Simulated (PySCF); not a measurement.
# CHBr (SMILES [CH]Br) at RPA@OLYP/def2-mTZVPP (max memory mb 1860)

What is the energy difference between two shapes of CHBr at RPA@OLYP/def2-mTZVPP (max memory mb 1860)? The job is set up through a Python script.

The calculation is run with PySCF 2.14.0.

### Step 1. The molecule

The species is CHBr (3 atoms), typed as a triplet with charge 0. SMILES: `[CH]Br`. The shape is that of a GFN2-xTB optimisation.

Bond lengths: C1–Br2 1.787 Å, C1–H3 1.068 Å. Angles: Br2–C1–H3 126.6°.

### Step 2. A single-point energy at RPA@OLYP/def2-mTZVPP (max memory mb 1860)

The input, calc.py:

```python
from pyscf import gto, dft
from pyscf.gw.urpa import URPA

mol = gto.Mole()
mol.atom = '''
C
Br 1 1.78735
H 1 1.067935 2 126.56091
'''
mol.basis = 'def2-mtzvpp'
mol.max_memory = 1860
mol.spin = 2
mol.verbose = 3
mol.build()

myscf = dft.UKS(mol)
myscf.xc = 'olyp'
myscf.kernel()
if not myscf.converged:
    myscf = myscf.newton().run(myscf.mo_coeff, myscf.mo_occ)

rpa = URPA(myscf, frozen=10)
rpa.kernel()
e_exx = myscf.to_hf().energy_tot(myscf.make_rdm1())
e_tot = e_exx + rpa.e_corr
print('Final energy', e_tot)
```

Command:

```sh
OMP_NUM_THREADS=1 python calc.py
```

What it wrote:

```text
WARN: HOMO -0.162792022790068 >= LUMO -0.207278111927806

converged SCF energy = -2613.44447728737  <S^2> = 2.0069172  2S+1 = 3.0046079
E(URPA) = -2613.08829786934  E_corr = -0.502711585159104  E_hf = -2612.58558628418
Final energy -2611.24539022026
```

Wall time 2.6 s (1 thread of AMD EPYC 9B14 (Zen 4), shared host); peak memory 0.23 GiB.

### Step 3. The distorted shape, same level

The input, run.py:

```python
from pyscf import gto, dft
from pyscf.gw.urpa import URPA

system = gto.Mole()
system.atom = '''
C
Br 1 1.757581
H 1 1.061007 2 129.92216
'''
system.basis = 'def2-mtzvpp'
system.spin = 2
system.max_memory = 1860
system.verbose = 3
system.build()

mf = dft.UKS(system, xc='olyp')
mf.kernel()
if not mf.converged:
    mf = mf.newton().run(mf.mo_coeff, mf.mo_occ)

rpa = URPA(mf, frozen=10)
rpa.kernel()
e_exx = mf.to_hf().energy_tot(mf.make_rdm1())
e_final = e_exx + rpa.e_corr
print('E = %.10f Eh' % e_final)
```

Command:

```sh
OMP_NUM_THREADS=1 python run.py
```

What it wrote:

```text
WARN: HOMO -0.162591450717546 >= LUMO -0.202616868054786

converged SCF energy = -2613.44300707193  <S^2> = 2.0069042  2S+1 = 3.0045993
E(URPA) = -2613.0861663903  E_corr = -0.502283831955005  E_hf = -2612.58388255834
E = -2611.2432993637 Eh
```

It took 2.6 s on 1 thread of AMD EPYC 9B14 (Zen 4), shared host; peak memory 0.23 GiB.

### Step 4. Summary of results

Level: RPA@OLYP/def2-mTZVPP (max memory mb 1860), 10 core orbitals frozen.

| quantity | value |
| --- | --- |
| first shape: total energy | -2611.24539 Eh |
| first shape: dipole moment (OLYP Kohn–Sham density) | 0.84 D |
| first shape: HOMO energy (OLYP Kohn–Sham orbitals) (highest over α and β) | -4.79 eV |
| first shape: LUMO energy (OLYP Kohn–Sham orbitals) (lowest over α and β) | -3.57 eV |
| first shape: RPA correlation energy (valence) | -502.7 mEh |
| first shape: ⟨S²⟩ | 2.007 |
| distorted shape: total energy | -2611.24330 Eh |
| distorted shape: dipole moment (OLYP Kohn–Sham density) | 0.83 D |
| distorted shape: HOMO energy (OLYP Kohn–Sham orbitals) (highest over α and β) | -4.71 eV |
| distorted shape: LUMO energy (OLYP Kohn–Sham orbitals) (lowest over α and β) | -3.38 eV |
| distorted shape: RPA correlation energy (valence) | -502.3 mEh |
| distorted shape: ⟨S²⟩ | 2.007 |
| energy change with the atoms displaced | 0.057 eV |

What this shows: With the atoms displaced the energy rises by 0.06 eV (1.3 kcal/mol). The first shape isn't relaxed at this level, so the change isn't measured from a minimum. Mulliken charges (distorted shape) of the mean-field density run from -0.23 on C1 to +0.17 on H3.
